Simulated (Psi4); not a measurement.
# A workflow on AlNH2ClF (SMILES [NH2][Al]([F])[Cl]), part 2 of 2

Psi4 1.11. The steps go on from the part before.

**6. The doublet anion: a geometry optimisation at UPBE0/def2-SVPD (density fitting) (run 5)**

Input file run.py:

```python
import psi4

psi4.set_memory(1600000000)
psi4.set_num_threads(1)
psi4.set_output_file('run.log', False)

molecule = psi4.geometry("""
-1 2
N     -0.21452549     1.88380561    -0.04744913
Al     0.28653917    -1.38895437     0.17404756
F      1.99518607    -2.55484736     2.55307669
Cl    -1.22353719    -3.88474968    -2.50308020
H      0.46758060     3.17226435     1.18819554
H     -1.22655131     2.72522885    -1.43265996
units au
symmetry c1
""")

psi4.set_options(dict(basis='def2-SVPD', reference='uks', geom_maxiter=50))

result = psi4.optimize("pbe0", molecule=molecule)
print(f'pbe0 energy: {result:.10f} Eh')
print(molecule.to_string(dtype='xyz', units='Angstrom'))
```

Started as:

```sh
python run.py
```

run.log, shortened:

```text
[...]
  Running in c1 symmetry.
[...]
  Nuclear repulsion =  195.804225720462114
[...]
  Multiplicity = 2
[...]
  Nalpha       = 25
  Nbeta        = 24
[...]
    Number of basis functions: 110
[...]
   @DF-UKS iter   0:  -857.89640561799195   -8.57896e+02   5.16436e-05
[...]
   @DF-UKS iter   8:  -857.89666017281274   -1.59162e-12   6.58811e-09 DIIS
[...]
   @S^2 Observed:                7.514514811E-01
[...]
  @DF-UKS Final Energy:  -857.89666017281274
   => Energetics <=
    Nuclear Repulsion Energy =            189.8881257555201501
    One-Electron Energy =               -1575.8718205396683061
    Two-Electron Energy =                 577.1114591675218435
    DFT Exchange-Correlation Energy =     -49.0244245561864886
    Empirical Dispersion Energy =           0.0000000000000000
    VV10 Nonlocal Energy =                  0.0000000000000000
    Total Energy =                       -857.8966601728127443
[...]
 Multipole Moments:
 ------------------------------------------------------------------------------------
     Multipole            Electronic (a.u.)      Nuclear  (a.u.)        Total (a.u.)
 ------------------------------------------------------------------------------------
 L = 1.  Multiply by 2.5417464519 to convert [e a0] to [Debye]
 Dipole X            :          0.7578371           -0.8619906           -0.1041536
 Dipole Y            :         -5.1276694            5.6934071            0.5657377
 Dipole Z            :          0.2445487           -0.6247801           -0.3802313
 Magnitude           :                                                    0.6895528
[...]
  -Total Gradient:
     Atom            X                  Y                   Z
    ------   -----------------  -----------------  -----------------
       1       -0.000028004094     0.000020095378    -0.000020017344
       2       -0.000044997762     0.000061504734    -0.000011639809
       3       -0.000060140370     0.000010282247     0.000009730661
       4       -0.000040890551     0.000054891115    -0.000014294816
       5       -0.000012701756     0.000015527130     0.000015101630
       6        0.000013561965     0.000057413512     0.000002313021
[...]
    Final optimized geometry and variables:
    Molecular point group: c1
    Full point group: C1
    Geometry (in Bohr), charge = -1, multiplicity = 2:
    N            0.094629250164     3.742311673532     0.154164468388
[...]
```

Standard output:

```text
Optimizer: Optimization complete!
pbe0 energy: -857.8966601728 Eh
6
-1 2 AlClFH2N
N                     0.050075642650     1.980346052857     0.081580323366
Al                   -0.174958315865     0.230565337515     0.627157217000
F                     1.269542577153    -0.358373730770     1.376825094572
Cl                   -0.564247858820    -0.921667943374    -1.267535946292
H                     0.167278019038     2.713893272125     0.772116634496
H                    -0.533164794228     2.332874887650    -0.670156849583
```

It took 7.2 min on 1 thread of AMD EPYC 7R43 (Zen 3), shared host; peak memory 0.65 GiB.

Step by step:

```
step  energy from the first frame kept (eV)  largest force (eV/Å)
   0                                 0.0000                1.1655
   2                                -0.0913                0.2217
   4                                 0.2690                9.0521
   6                                -0.5884                2.0492
   8                                -0.8068                0.4209
  10                                -0.8152                0.0927
  12                                -0.8201                0.2618
  14                                -0.8237                0.0759
  16                                -0.8240                0.0464
  18                                -0.8253                0.0343
  20                                -0.8255                0.0131
  22                                -0.8258                0.0463
  24                                -0.8261                0.0278
  26                                -0.8262                0.0040
```

After the run. Bond lengths: N1–Al2 1.847 Å, Al2–F3 1.731 Å, Al2–Cl4 2.251 Å, N1–H5 1.014 Å, N1–H6 1.015 Å. Angles: N1–Al2–F3 110.4°, N1–Al2–Cl4 104.9°, F3–Al2–Cl4 109.6°, Al2–N1–H5 119.9°, Al2–N1–H6 118.6°, H5–N1–H6 108.6°.

**7. What came out**

What follows sums up all 2 parts.

| quantity | value |
| --- | --- |
| run 1, PBE0/def2-SVPD: total energy at the end | -857.87547 Eh |
| run 1, PBE0/def2-SVPD: dipole moment | 2.59 D |
| run 1, PBE0/def2-SVPD: HOMO energy | -8.18 eV |
| run 1, PBE0/def2-SVPD: LUMO energy | -1.03 eV |
| run 1, PBE0/def2-SVPD: HOMO–LUMO gap | 7.15 eV |
| doublet cation, run 2: total energy | -857.48665 Eh |
| doublet cation, run 2: HOMO energy (highest over α and β) | -14.75 eV |
| doublet cation, run 2: LUMO energy (lowest over α and β) | -12.92 eV |
| doublet cation, run 2: ⟨S²⟩ | 0.757 |
| doublet cation, run 3: total energy at the end | -857.50533 Eh |
| doublet cation, run 3: HOMO energy (highest over α and β) | -14.93 eV |
| doublet cation, run 3: LUMO energy (lowest over α and β) | -11.74 eV |
| doublet cation, run 3: ⟨S²⟩ | 0.754 |
| doublet anion, run 4: total energy | -857.86630 Eh |
| doublet anion, run 4: HOMO energy (highest over α and β) | 1.51 eV |
| doublet anion, run 4: LUMO energy (lowest over α and β) | 2.93 eV |
| doublet anion, run 4: ⟨S²⟩ | 0.752 |
| doublet anion, run 5: total energy at the end | -857.89666 Eh |
| doublet anion, run 5: HOMO energy (highest over α and β) | 0.15 eV |
| doublet anion, run 5: LUMO energy (lowest over α and β) | 3.00 eV |
| doublet anion, run 5: ⟨S²⟩ | 0.751 |
| adiabatic electron affinity (to the doublet anion, no zero-point term) | 0.577 eV |
| adiabatic ionisation energy (to the doublet cation, no zero-point term) | 10.072 eV |

What this shows: The adiabatic electron affinity (to the doublet anion, no zero-point term) is 0.58 eV (55.6 kJ/mol). The adiabatic ionisation energy (to the doublet cation, no zero-point term) is 10.07 eV (972 kJ/mol). The optimisation (run 1, PBE0/def2-SVPD) took 4 steps and changed the energy by -0.016 eV. The optimisation (doublet cation, run 3) took 10 steps and changed the energy by -0.508 eV. The HOMO (doublet anion, run 4) lies at positive energy, 1.51 eV; only total energies tell whether the electron is bound. The optimisation (doublet anion, run 5) took 27 steps and changed the energy by -0.826 eV.
